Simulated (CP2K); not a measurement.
# PBE/DZVP-MOLOPT-SR-GTH (core potential) run of GeH2ClF (SMILES [F][GeH2][Cl])

Aim: the vertical singlet–triplet gap of GeH2ClF at PBE/DZVP-MOLOPT-SR-GTH (core potential), from 2 runs. 

The results are computed with CP2K 2026.2.

1 further run of the same task is left out (set aside as unsound or not needed).

### 1 The system as given

The species is GeH2ClF (5 atoms), meant as a singlet with charge 0. As SMILES, `[F][GeH2][Cl]`. The shape is that of a PBE0-D4/def2-TZVP optimisation.

Bond lengths: F1–Ge2 1.730 Å, Ge2–Cl3 2.133 Å, Ge2–H4 1.528 Å, Ge2–H5 1.528 Å. Angles: F1–Ge2–Cl3 106.4°, F1–Ge2–H4 107.1°, F1–Ge2–H5 107.1°, Cl3–Ge2–H4 109.1°, Cl3–Ge2–H5 109.1°, H4–Ge2–H5 117.4°.

### 2 A single-point energy at PBE/DZVP-MOLOPT-SR-GTH (core potential)

qs.inp

```
&GLOBAL
    PROJECT qs
    RUN_TYPE ENERGY
    PRINT_LEVEL MEDIUM
&END GLOBAL

&FORCE_EVAL
    METHOD Quickstep
    &DFT
        BASIS_SET_FILE_NAME BASIS_MOLOPT
        POTENTIAL_FILE_NAME GTH_POTENTIALS
        &QS
            METHOD GPW
            EPS_DEFAULT 1.0E-10
        &END QS
        &MGRID
            CUTOFF 400
            REL_CUTOFF 50
            NGRIDS 4
        &END MGRID
        &POISSON
            PERIODIC NONE
            POISSON_SOLVER MULTIPOLE
        &END POISSON
        &SCF
            SCF_GUESS ATOMIC
            EPS_SCF 1.0E-06
            MAX_SCF 30
            &OT
                MINIMIZER CG
                PRECONDITIONER FULL_SINGLE_INVERSE
            &END OT
            &OUTER_SCF
                EPS_SCF 1.0E-06
                MAX_SCF 5
            &END OUTER_SCF
        &END SCF
        &XC
            &XC_FUNCTIONAL PBE
            &END XC_FUNCTIONAL
        &END XC
        &PRINT
            &MOMENTS
                PERIODIC F
                REFERENCE COM
                MAX_MOMENT 1
            &END MOMENTS
            &MO_CUBES
                NLUMO 3
                NHOMO -1
                WRITE_CUBE F
            &END MO_CUBES
            &HIRSHFELD OFF
            &END HIRSHFELD
        &END PRINT
    &END DFT
    &SUBSYS
        &CELL
            ABC 9.9 9.6 9.5
            PERIODIC NONE
        &END CELL
        &COORD
            F     -0.242000    -0.508000     1.588600
            Ge     0.139900    -0.089200    -0.045500
            Cl    -1.390300     1.244900    -0.698900
            H      0.067600    -1.375500    -0.867400
            H      1.474700     0.654200    -0.018300
        &END COORD
        &TOPOLOGY
            &CENTER_COORDINATES
            &END CENTER_COORDINATES
        &END TOPOLOGY
        &KIND F
            BASIS_SET DZVP-MOLOPT-SR-GTH-q7
            POTENTIAL GTH-PBE-q7
        &END KIND
        &KIND Ge
            BASIS_SET DZVP-MOLOPT-SR-GTH-q4
            POTENTIAL GTH-PBE-q4
        &END KIND
        &KIND Cl
            BASIS_SET DZVP-MOLOPT-SR-GTH-q7
            POTENTIAL GTH-PBE-q7
        &END KIND
        &KIND H
            BASIS_SET DZVP-MOLOPT-SR-GTH-q1
            POTENTIAL GTH-PBE-q1
        &END KIND
    &END SUBSYS
&END FORCE_EVAL
```

Launch:

```sh
$ OMP_NUM_THREADS=1 cp2k.psmp -i qs.inp -o qs.out
```

The program printed:

```text
CP2K| version string:                                       CP2K version 2026.2
[...]
 GLOBAL| Method name                                                        CP2K
[...]
 GLOBAL| Run type                                                         ENERGY
[...]
 DFT| Spin restricted Kohn-Sham (RKS) calculation                            RKS
 DFT| Multiplicity                                                             1
[...]
 DFT| Charge                                                                   0
[...]
 FUNCTIONAL| PBE:
 QS| Method:                                                                 GPW
[...]
 QS| Density cutoff [a.u.]:                                                200.0
[...]
 QS| Relative density cutoff [a.u.]:                                        25.0
[...]
                             - Atoms:                                          5
[...]
                             - Spherical basis functions:                     49
[...]
 Number of electrons:                                                         20
[...]
     1 OT CG       0.80E-01    1.0     0.18929968       -43.5310317269 -4.35E+01
[...]
    21 OT CG       0.78E-01    1.1     0.00000088       -44.3579556239 -7.17E-11
  *** SCF run converged in    21 steps ***
[...]
  Overlap energy of the core charge distribution:               0.00000165024443
  Self energy of the core charge distribution:               -109.20551263817508
  Core Hamiltonian energy:                                     28.87491611752325
  Hartree energy:                                              45.42828582371841
  Exchange-correlation energy:                                 -9.45564657722920
  Total energy:                                               -44.35795562391820
[...]
                     Mulliken Population Analysis
 #  Atom  Element  Kind  Atomic population                           Net charge
       1     F        1          7.443002                             -0.443002
       2     Ge       2          3.452089                              0.547911
       3     Cl       3          7.264282                             -0.264282
       4     H        4          0.920267                              0.079733
       5     H        4          0.920360                              0.079640
 # Total charge                             20.000000                 -0.000000
[...]
  Dipole moment [Debye]
    X=  0.1897518E+01 Y= -0.6363039E+00 Z= -0.1629294E+01  Total=      2.5807084
[...]
 HOMO - LUMO gap [eV] :    6.596073
 ENERGY| Total FORCE_EVAL ( QS ) energy [hartree]            -44.357955623918201
[...]
```

Wall time 40 s (1 thread of Arm Neoverse V1, shared host); peak memory 0.73 GiB.

### 3 The triplet, same level

qs.inp

```
&GLOBAL
 PROJECT_NAME qs
 RUN_TYPE ENERGY
 PRINT_LEVEL MEDIUM
&END GLOBAL
&FORCE_EVAL
 METHOD QS
 &DFT
  BASIS_SET_FILE_NAME BASIS_MOLOPT
  POTENTIAL_FILE_NAME GTH_POTENTIALS
  CHARGE 0
  MULTIPLICITY 3
  UNRESTRICTED_KOHN_SHAM T
  &QS
   METHOD GPW
   EPS_DEFAULT 1.0E-10
  &END QS
  &MGRID
   CUTOFF 400
   REL_CUTOFF 50
   NGRIDS 4
  &END MGRID
  &POISSON
   PERIODIC NONE
   POISSON_SOLVER MULTIPOLE
  &END POISSON
  ! self-consistent field
  &SCF
   SCF_GUESS ATOMIC
   EPS_SCF 1.0E-06
   MAX_SCF 30
   &OT ON
    MINIMIZER DIIS
    PRECONDITIONER FULL_ALL
   &END OT
   &OUTER_SCF
    EPS_SCF 1.0E-06
    MAX_SCF 8
   &END OUTER_SCF
  &END SCF
  ! functional
  &XC
   &XC_FUNCTIONAL PBE
   &END XC_FUNCTIONAL
  &END XC
  &PRINT
   &MOMENTS
    PERIODIC F
    REFERENCE COM
    MAX_MOMENT 1
   &END MOMENTS
   &MO_CUBES
    NLUMO 5
    NHOMO -1
    WRITE_CUBE F
   &END MO_CUBES
   &HIRSHFELD OFF
   &END HIRSHFELD
  &END PRINT
 &END DFT
 ! structure
 &SUBSYS
  &CELL
   ABC [angstrom] 9.9 9.6 9.5
   PERIODIC NONE
  &END CELL
  &COORD
   UNIT bohr
   F     -0.4573137    -0.9599809     3.0020189
   Ge     0.2643727    -0.1685636    -0.0859825
   Cl    -2.6272862     2.3525201    -1.3207296
   H      0.1277455    -2.5993183    -1.6391484
   H      2.7867791     1.2362588    -0.0345820
  &END COORD
  &TOPOLOGY
   &CENTER_COORDINATES
   &END CENTER_COORDINATES
  &END TOPOLOGY
  &KIND F
   BASIS_SET DZVP-MOLOPT-SR-GTH-q7
   POTENTIAL GTH-PBE-q7
  &END KIND
  &KIND Ge
   BASIS_SET DZVP-MOLOPT-SR-GTH-q4
   POTENTIAL GTH-PBE-q4
  &END KIND
  &KIND Cl
   BASIS_SET DZVP-MOLOPT-SR-GTH-q7
   POTENTIAL GTH-PBE-q7
  &END KIND
  &KIND H
   BASIS_SET DZVP-MOLOPT-SR-GTH-q1
   POTENTIAL GTH-PBE-q1
  &END KIND
 &END SUBSYS
&END FORCE_EVAL
```

Launch:

```sh
$ OMP_NUM_THREADS=1 cp2k.psmp -i qs.inp > qs.out 2>&1
```

The program printed:

```text
CP2K| version string:                                       CP2K version 2026.2
[...]
 GLOBAL| Method name                                                        CP2K
[...]
 GLOBAL| Run type                                                         ENERGY
[...]
 DFT| Spin unrestricted (spin-polarized) Kohn-Sham calculation               UKS
 DFT| Multiplicity                                                             3
[...]
 DFT| Charge                                                                   0
[...]
 FUNCTIONAL| PBE:
 QS| Method:                                                                 GPW
[...]
 QS| Density cutoff [a.u.]:                                                200.0
[...]
 QS| Relative density cutoff [a.u.]:                                        25.0
[...]
                             - Atoms:                                          5
[...]
                             - Spherical basis functions:                     49
[...]
 Number of electrons:                                                         11
[...]
     1 OT DIIS     0.15E+00    1.8     0.08798345       -43.2550621110 -4.33E+01
[...]
    13 OT DIIS     0.15E+00    1.8     0.00000093       -44.1218415618 -3.21E-10
  *** SCF run converged in    13 steps ***
[...]
  Overlap energy of the core charge distribution:               0.00000165024501
  Self energy of the core charge distribution:               -109.20551263817508
  Core Hamiltonian energy:                                     29.13279571233564
  Hartree energy:                                              45.38302841859372
  Exchange-correlation energy:                                 -9.43215470480947
  Total energy:                                               -44.12184156181018
[...]
                     Mulliken Population Analysis
 #  Atom  Element  Kind  Atomic population (alpha,beta) Net charge  Spin moment
       1     F        1         3.737776     3.657609    -0.395386     0.080167
       2     Ge       2         2.252519     1.522740     0.224742     0.729779
       3     Cl       3         3.869498     3.123584     0.006918     0.745914
       4     H        4         0.570231     0.348009     0.081761     0.222222
       5     H        4         0.569976     0.348058     0.081966     0.221918
 # Total charge and spin       11.000000     9.000000     0.000000     2.000000
[...]
  Dipole moment [Debye]
    X=  0.1114894E+01 Y=  0.1108456E-01 Z= -0.1868973E+01  Total=      2.1762752
[...]
 HOMO - LUMO gap [eV] :    0.503732
 ENERGY| Total FORCE_EVAL ( QS ) energy [hartree]            -44.121841561810179
[...]
```

Run time: 85 s. Hardware: 1 thread of Arm Neoverse V1, shared host; peak memory 0.92 GiB.

### 4 Results

At PBE/DZVP-MOLOPT-SR-GTH (core potential):

| quantity | value |
| --- | --- |
| singlet: total energy | -44.35796 Eh |
| singlet: dipole moment | 2.58 D |
| singlet: HOMO energy | -7.59 eV |
| singlet: LUMO energy | -1.00 eV |
| singlet: HOMO–LUMO gap | 6.60 eV |
| triplet: total energy | -44.12184 Eh |
| triplet: dipole moment | 2.18 D |
| triplet: HOMO energy (highest over α and β) | -1.43 eV |
| triplet: ⟨S²⟩ | 2.003 |
| vertical energy of the triplet above the singlet | 6.425 eV |

In words: At this shape the triplet lies 6.42 eV (620 kJ/mol) above the singlet.
